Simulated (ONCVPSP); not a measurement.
# Tin: generating and testing an ONCV potential

Aim: build the potential from the settings below, then test how well it stands in for the atom: other configurations, scattering, ghost states and the plane-wave cutoff that it needs.

The numbers are computed with ONCVPSP 4.0.1.1 (patched build) (PBEsol, scalar-relativistic, spin-unpolarised reference atom).

## Step 1: The design

Typed settings, in words:

* element: tin (Sn, Z = 50)
* type: optimised norm-conserving Vanderbilt (ONCV)
* frozen core: [Kr] 4d10
* valence charge: 4
* reference configuration: 5s2 5p2
* partial waves: 5s: rc 1.70 bohr, ncon 4, nbas 8, qcut 4.5 1/bohr, 3 projectors, debl 0.6 Ha; 5p: rc 2.35 bohr, ncon 5, nbas 9, qcut 3.7 1/bohr, 2 projectors, debl 3.3 Ha; d scattering state at 0.21 Ha: rc 2.35 bohr, ncon 4, nbas 7, qcut 3.9 1/bohr, 2 projectors, debl 2 Ha
* local potential: polynomial inside 1.65 bohr (lpopt 5, dvloc0 -1 Ha)
* core correction: not asked for

## Step 2: Generating the potential

Sn.dat reads:

```
# ATOM AND REFERENCE CONFIGURATION
# atsym  z   nc   nv     iexc    psfile
  Sn 50.00    9    2  -116133      upf
#
#   n    l    f
    1    0    2.00
    2    0    2.00
    2    1    6.00
    3    0    2.00
    3    1    6.00
    3    2   10.00
    4    0    2.00
    4    1    6.00
    4    2   10.00
    5    0    2.00
    5    1    2.00
#
# PSEUDOPOTENTIAL AND OPTIMIZATION
# lmax
    2
#
#   l,   rc,      ep,       ncon, nbas, qcut
    0    1.70    0.00    4    8    4.50
    1    2.35    0.00    5    9    3.70
    2    2.35    0.21    4    7    3.90
#
# LOCAL POTENTIAL
# lloc, lpopt,  rc(5),   dvloc0
    4    5    1.65   -1.00
#
# VANDERBILT-KLEINMAN-BYLANDER PROJECTORs
# l, nproj, debl
    0    3    0.60
    1    2    3.30
    2    2    2.00
#
# MODEL CORE CHARGE
# icmod, fcfact, rcfact
    0    0.00    0.00
#
# LOG DERIVATIVE ANALYSIS
# epsh1, epsh2, depsh
   -2.00    5.00    0.02
#
# OUTPUT GRID
# rlmax, drl
    6.00    0.01
#
# TEST CONFIGURATIONS
# ncnf
    4
# nvcnf
#   n    l    f
    2
    5    0    2.00
    5    1    1.00
#
    2
    5    0    2.00
    5    1    0.00
#
    2
    5    0    1.00
    5    1    0.00
#
    2
    5    0    0.00
    5    1    4.00
#
```

Command:

```console
oncvpsp.x < Sn.dat > Sn.out
```

The output, Sn.out (without the consistency checks and plot data):

```text
ONCVPSP  (Optimized Norm-Conservinng Vanderbilt PSeudopotential)
scalar-relativistic version 4.0.1.1, modified

#   n    l    f        energy (Ha)
    1    0    2.00    -1.0656935E+03
    2    0    2.00    -1.6089060E+02
    2    1    6.00    -1.4445614E+02
    3    0    2.00    -3.1038288E+01
    3    1    6.00    -2.5668682E+01
    3    2   10.00    -1.7396687E+01
    4    0    2.00    -4.9150172E+00
    4    1    6.00    -3.2914150E+00
    4    2   10.00    -9.4784630E-01
    5    0    2.00    -3.8937506E-01
    5    1    2.00    -1.3629713E-01

Reference configufation results
  iterations    25
  all-electron total energy (Ha)   -6.17445273D+03

Begin loop to  construct optimized pseudo wave functions
and semi-local pseudopoentials for all angular momenta

   Wellstate for l =  0  n =  6
     eigenvalue =   0.2106
     asymptotic potential =   0.7106
     half-point radius =  6.6154

   Wellstate for l =  0  n =  7
     eigenvalue =   0.8106
     asymptotic potential =   1.3106
     half-point radius =  6.4039

Calculating optimized projector #   1

 for l=   0

    Fraction of norm inside rc  0.202681
    Optimizing pswf for qcut=   4.49 a_B^-1,  ecut=  10.08 Ha
    Residual kinetic energy error=  9.27D-04 Ha

    Energy error per electron        Cutoff
         Ha          eV             Ha
         0.01000     0.27211        4.01
         0.00100     0.02721        9.28
         0.00010     0.00272       55.95
         0.00001     0.00027       73.02

Calculating optimized projector #   2

 for l=   0

    Fraction of norm inside rc  0.075210
    Optimizing pswf for qcut=   4.49 a_B^-1,  ecut=  10.08 Ha
    Residual kinetic energy error=  1.19D-04 Ha

    Energy error per electron        Cutoff
         Ha          eV             Ha
         0.01000     0.27211        4.14
         0.00100     0.02721        6.14
         0.00010     0.00272       12.00
         0.00001     0.00027       77.29

Calculating optimized projector #   3

 for l=   0

    Fraction of norm inside rc  0.068404
    Optimizing pswf for qcut=   4.49 a_B^-1,  ecut=  10.08 Ha
    Residual kinetic energy error=  6.29D-05 Ha

    Energy error per electron        Cutoff
         Ha          eV             Ha
         0.01000     0.27211        5.03
         0.00100     0.02721        7.04
         0.00010     0.00272        9.45
         0.00001     0.00027       93.67

   Wellstate for l =  1  n =  8
     eigenvalue =   3.1637
     asymptotic potential =   3.6637
     half-point radius =  4.6470

Calculating optimized projector #   1

 for l=   1

    Fraction of norm inside rc  0.266997
    Optimizing pswf for qcut=   3.69 a_B^-1,  ecut=   6.82 Ha
    Residual kinetic energy error=  1.75D-04 Ha

    Energy error per electron        Cutoff
         Ha          eV             Ha
         0.01000     0.27211        1.58
         0.00100     0.02721        5.21
         0.00010     0.00272        7.65
         0.00001     0.00027       23.04

Calculating optimized projector #   2

 for l=   1

    Fraction of norm inside rc  0.113272
    Optimizing pswf for qcut=   3.69 a_B^-1,  ecut=   6.82 Ha
    Residual kinetic energy error=  1.88D-02 Ha

    Energy error per electron        Cutoff
         Ha          eV             Ha
         0.01000     0.27211        7.24
         0.00100     0.02721       14.20
         0.00010     0.00272       33.55
         0.00001     0.00027       55.10

   Wellstate for l =  2  n =  5
     eigenvalue =   0.2100
     asymptotic potential =   0.7100
     half-point radius =  6.0457

   Wellstate for l =  2  n =  7
     eigenvalue =   2.2100
     asymptotic potential =   2.7100
     half-point radius =  4.7791

Calculating optimized projector #   1

 for l=   2

    Fraction of norm inside rc  0.086152
    Optimizing pswf for qcut=   3.91 a_B^-1,  ecut=   7.63 Ha
    Residual kinetic energy error=  4.68D-03 Ha

    Energy error per electron        Cutoff
         Ha          eV             Ha
         0.01000     0.27211        5.66
         0.00100     0.02721       24.43
         0.00010     0.00272       31.16
         0.00001     0.00027       43.19

Calculating optimized projector #   2

 for l=   2

    Fraction of norm inside rc  0.172621
    Optimizing pswf for qcut=   3.91 a_B^-1,  ecut=   7.63 Ha
    Residual kinetic energy error=  2.10D-01 Ha

    Energy error per electron        Cutoff
         Ha          eV             Ha
         0.01000     0.27211       31.20
         0.00100     0.02721       41.39
         0.00010     0.00272       51.49
         0.00001     0.00027       73.67

Construct Vanderbilt / Kleinmman-Bylander projectors

B matrix Hermiticity error, ll=   0
   1   2    2.7588E-05
   1   3   -5.5892E-05
   2   3    1.7947E-05

  Orthonormal projector coefficients -3.9685E+01  2.2414E+01  3.8491E+00

B matrix Hermiticity error, ll=   1
   1   2    1.2725E-04

  Orthonormal projector coefficients  5.7742E+00  7.2680E-01

B matrix Hermiticity error, ll=   2
   1   2   -7.2031E-05

  Orthonormal projector coefficients -6.3916E+00  1.7902E+00

Pseudoatom total energy   -3.374399

Diagnostic tests using Vanderbilt-Kleinman-Bylander pseudopotentials
  1 or more projectors used as specified by nproj input data

   l    rcore       rmatch      e in        delta e   norm test  slope test

   0   1.7073917   1.7592318  -0.3893751   0.0000006   1.0000395   1.0000260
run_diag: lschvkbbe ERROR   2   1   0  60  2.10624941E-01  1.39562447E-01
   0   1.7073917   1.7592318   0.2106249  -0.0710625   0.0361657   0.0536147
run_diag: lschvkbbe ERROR   3   1   0  60  8.10624943E-01  6.79562448E-01
   0   1.7073917   1.7592318   0.8106249  -0.1310625   0.0887403   0.1095662

   1   2.3584362   2.4300434  -0.1362971   0.0000001   1.0000136   0.9999984
   1   2.3584362   2.4300434   3.1637029   0.0000548   1.0003314   1.0003314

   2   2.3584362   2.4300434   0.2100000   0.0000049   1.0005899   1.0005899
run_diag: lschvkbbe ERROR   2   3   2  60  2.20999999E+00  1.93900000E+00
   2   2.3584362   2.4300434   2.2100000  -0.2710000   0.3390432   0.7410809

 Testing for bound ghosts
   n   l    E NL Schr. Eq   E Basis Diag.   E Cutoff

       0                       -4.949728    118.67  WARNING - GHOST(-)
   1   0       -0.389375       -0.377307    118.67

   2   1       -0.136297       -0.129328     70.69

       2                       -0.089011     45.73  WARNING - GHOST(-)

 Testing for highly-localized positive-energy ghosts
       l    <radius>/rc     E Basis Diag.   E Cutoff

       0        0.968998       16.948513    118.67  WARNING - GHOST(+)

       0        0.567814       32.372557    118.67  WARNING - GHOST(+)

       1        0.551877        4.033388     70.69  WARNING - GHOST(+)

Test configuration 0

   n   l     f        eae           eps        diff
   1   0  2.0000-1065.69347824
   2   0  2.0000 -160.89059943
   2   1  6.0000 -144.45613940
   3   0  2.0000  -31.03828804
   3   1  6.0000  -25.66868241
   3   2 10.0000  -17.39668670
   4   0  2.0000   -4.91501716
   4   1  6.0000   -3.29141499
   4   2 10.0000   -0.94784630
   5   0  2.0000   -0.38937506   -0.38937451    5.58D-07
   5   1  2.0000   -0.13629713   -0.13629703    9.92D-08

    Total energies and differences
      AE_ref= -6.17445273D+03  AE_tst= -6.17445273D+03  dif=  0.00D+00
      PS_ref= -3.37439876D+00  PS_tst= -3.37439876D+00  dif=  8.88D-16
      PSP excitation error= -8.88D-16

Test configuration 1

   n   l     f        eae           eps        diff
   1   0  2.0000-1065.99041963
   2   0  2.0000 -161.18606604
   2   1  6.0000 -144.75178297
   3   0  2.0000  -31.33337835
   3   1  6.0000  -25.96378595
   3   2 10.0000  -17.69174331
   4   0  2.0000   -5.20958599
   4   1  6.0000   -3.58598489
   4   2 10.0000   -1.24153490
   5   0  2.0000   -0.65725532   -0.65793153   -6.76D-04
   5   1  1.0000   -0.37793877   -0.37848176   -5.43D-04

    Total energies and differences
      AE_ref= -6.17445273D+03  AE_tst= -6.17419923D+03  dif=  2.54D-01
      PS_ref= -3.37439876D+00  PS_tst= -3.12060307D+00  dif=  2.54D-01
      PSP excitation error= -2.90D-04

Test configuration 2

   n   l     f        eae           eps        diff
   1   0  2.0000-1066.34438910
   2   0  2.0000 -161.53686060
   2   1  6.0000 -145.10293374
   3   0  2.0000  -31.68334140
   3   1  6.0000  -26.31377313
   3   2 10.0000  -18.04164109
   4   0  2.0000   -5.55811708
   4   1  6.0000   -3.93439093
   4   2 10.0000   -1.58772769
   5   0  2.0000   -0.96138521   -0.96239688   -1.01D-03

    Total energies and differences
      AE_ref= -6.17445273D+03  AE_tst= -6.17368576D+03  dif=  7.67D-01
      PS_ref= -3.37439876D+00  PS_tst= -2.60630411D+00  dif=  7.68D-01
      PSP excitation error= -1.12D-03

Test configuration 3

   n   l     f        eae           eps        diff
   1   0  2.0000-1066.79646050
   2   0  2.0000 -161.98282791
   2   1  6.0000 -145.54927930
   3   0  2.0000  -32.12891357
   3   1  6.0000  -26.75933905
   3   2 10.0000  -18.48697200
   4   0  2.0000   -6.00107910
   4   1  6.0000   -4.37663738
   4   2 10.0000   -2.02339065
   5   0  1.0000   -1.32156417   -1.31250436    9.06D-03

    Total energies and differences
      AE_ref= -6.17445273D+03  AE_tst= -6.17254596D+03  dif=  1.91D+00
      PS_ref= -3.37439876D+00  PS_tst= -1.46867257D+00  dif=  1.91D+00
      PSP excitation error=  1.04D-03

Test configuration 4

   n   l     f        eae           eps        diff
   1   0  2.0000-1065.80430414
   2   0  2.0000 -160.99903378
   2   1  6.0000 -144.56438202
   3   0  2.0000  -31.14828976
   3   1  6.0000  -25.77862347
   3   2 10.0000  -17.50641060
   4   0  2.0000   -5.02536345
   4   1  6.0000   -3.40130748
   4   2 10.0000   -1.05300300
   5   1  4.0000   -0.18013732   -0.17977739    3.60D-04

    Total energies and differences
      AE_ref= -6.17445273D+03  AE_tst= -6.17392915D+03  dif=  5.24D-01
      PS_ref= -3.37439876D+00  PS_tst= -2.85240234D+00  dif=  5.22D-01
      PSP excitation error=  1.59D-03
```

It took 5 s on 1 thread of Neoverse-V1, shared host.

All-electron and pseudo partial waves u(r) = r·R(r), from the program's wave files:

```csv
r (bohr),5s AE,5s PS
0.118,-0.0907,0.0035
0.235,0.2228,0.0125
0.353,0.0873,0.0292
0.470,-0.1827,0.0534
0.588,-0.3369,0.0861
0.705,-0.3357,0.1299
0.822,-0.2273,0.1867
0.940,-0.0655,0.2544
1.058,0.1086,0.3260
1.175,0.2694,0.3964
1.292,0.4074,0.4664
1.410,0.5194,0.5381
1.528,0.6044,0.6072
1.645,0.6646,0.6646
1.763,0.7042,0.7042
1.880,0.7260,0.7259
1.998,0.7335,0.7334
2.115,0.7295,0.7295
2.232,0.7166,0.7166
2.350,0.6967,0.6966
2.468,0.6716,0.6716
2.585,0.6431,0.6431
2.702,0.6121,0.6121
2.820,0.5795,0.5794
2.938,0.5461,0.5460
3.055,0.5129,0.5129
```

## Step 3: Transferability, from the output's test configurations

Excitation and ionisation energies from 5s2 5p2, with the error of the potential.

| valence configuration | charge | ΔE all-electron (eV) | error AE − PS (meV) |
| --- | --- | --- | --- |
| 5s2 5p1 | +1 | 6.898 | -7.9 |
| 5s2 5p0 | +2 | 20.870 | -30 |
| 5s1 5p0 | +3 | 51.886 | +28 |
| 5s0 5p4 | 0 | 14.248 | +43 |

## Step 4: Scattering by logarithmic derivatives

Taken from the files of the generation run. The phase is arctan(r·R′/R) of the radial function R, unwrapped, with energies in Ha. A pole is an energy at which the radial function vanishes at the test radius. The pseudo phase is shifted by a multiple of π to meet the all-electron one at the reference energy. Levels narrower than the energy grid can be missing from the poles. The last column is the largest difference on the grid between −0.5 and +0.5 Ha.

| channel | radius (bohr) | reference (Ha) | poles AE | poles PS | window around the reference with phases within 0.05 rad (Ha) | largest difference near zero (rad) |
| --- | --- | --- | --- | --- | --- | --- |
| s | 1.73 | -0.39 | 3.66 | 3.65 | the whole range | 0.000 |
| p | 2.39 | -0.14 | 1.36 | 1.34, 4.08 | below 3.5 | 0.001 |
| d | 2.39 | 0.21 | -0.88, 2.65 | -0.08, 2.67 | 0.0 to 0.6 | 3.006 |

Phases (rad) along the scan:

```csv
E (Ha),d AE,d PS,s AE,s PS
-1.98,1.287,1.325,1.047,1.047
-1.62,1.229,1.299,0.930,0.930
-1.26,1.062,1.263,0.745,0.745
-0.90,-1.525,1.210,0.440,0.440
-0.54,-1.874,1.123,-0.026,-0.026
-0.18,-2.052,0.872,-0.526,-0.526
0.18,-2.370,-2.370,-0.881,-0.881
0.54,-3.152,-3.109,-1.096,-1.096
0.90,-4.011,-3.970,-1.230,-1.230
1.26,-4.362,-4.348,-1.320,-1.320
1.62,-4.518,-4.514,-1.384,-1.384
1.98,-4.608,-4.607,-1.433,-1.433
2.34,-4.669,-4.669,-1.472,-1.472
2.70,-4.719,-4.716,-1.504,-1.504
3.06,-4.765,-4.757,-1.531,-1.531
3.42,-4.816,-4.795,-1.556,-1.556
3.78,-4.883,-4.836,-1.578,-1.579
4.14,-4.995,-4.884,-1.600,-1.600
4.50,-5.264,-4.948,-1.621,-1.622
4.86,-6.277,-5.045,-1.643,-1.644
```

## Step 5: Plane-wave cutoff and ghosts

From the same output: the cutoffs (Ha) at which the residual kinetic energy of the hardest occupied pseudo-wave falls to 1 and 0.1 mHa per electron are 9.3 Ha and 56 Ha.

The program's own ghost test: GHOST(-) flagged for s at -134.7 eV, d at -2.42 eV; GHOST(+) flagged for s at 461.2 eV, s at 880.9 eV, p at 109.8 eV.

Cutoff (Ha) at which the first wave of each channel reaches a given error (Ha per electron):

```csv
error,s,p,d
1.0e-02,4.0,1.6,5.7
3.2e-03,5.2,3.9,9.1
1.0e-03,9.3,5.2,24.4
3.2e-04,39.7,6.4,28.6
1.0e-04,55.9,7.7,31.2
3.2e-05,61.9,13.0,35.1
1.0e-05,73.0,23.0,43.2
```

## Step 6: Results

| quantity | value |
| --- | --- |
| cutoffs for 1 and 0.1 mHa per electron, occupied waves | 9.3 Ha and 56 Ha |
| bound ghosts | s at -134.69 eV, d at -2.42 eV |
| GHOST(+) flags | s at 461 eV, s at 881 eV, p at 110 eV |
| largest test error (AE − PS) | +43 meV, for 5s0 5p4 |
| largest phase difference near zero energy, channels read | 3.006 rad |

What this shows: A bound ghost (s, d) makes it unfit for use: electrons can fall into a state that the atom doesn't have. Close by lies the frozen 4s level (-133.7 eV). The worst unpolarised test, 5s0 5p4, is off by 43 meV on 14.2 eV; by total energies transferability rates as fair. By its cutoff, 9.3 Ha for the looser tolerance, it is soft on the atom at that tolerance. The tighter tolerance needs 56 Ha, and converged work needs a cutoff nearer that. At the looser tolerance the 5s wave is the slowest; 5p needs 5 Ha. That counts occupied waves only; other projectors can need more. Of the channels read, d scatters worst near zero energy, by up to 3.01 rad. A step near π is an extra or missing state, not a misfit of shape. The program also flags highly localised states, GHOST(+) (s, p). All of this concerns the isolated atom, not yet a solid.
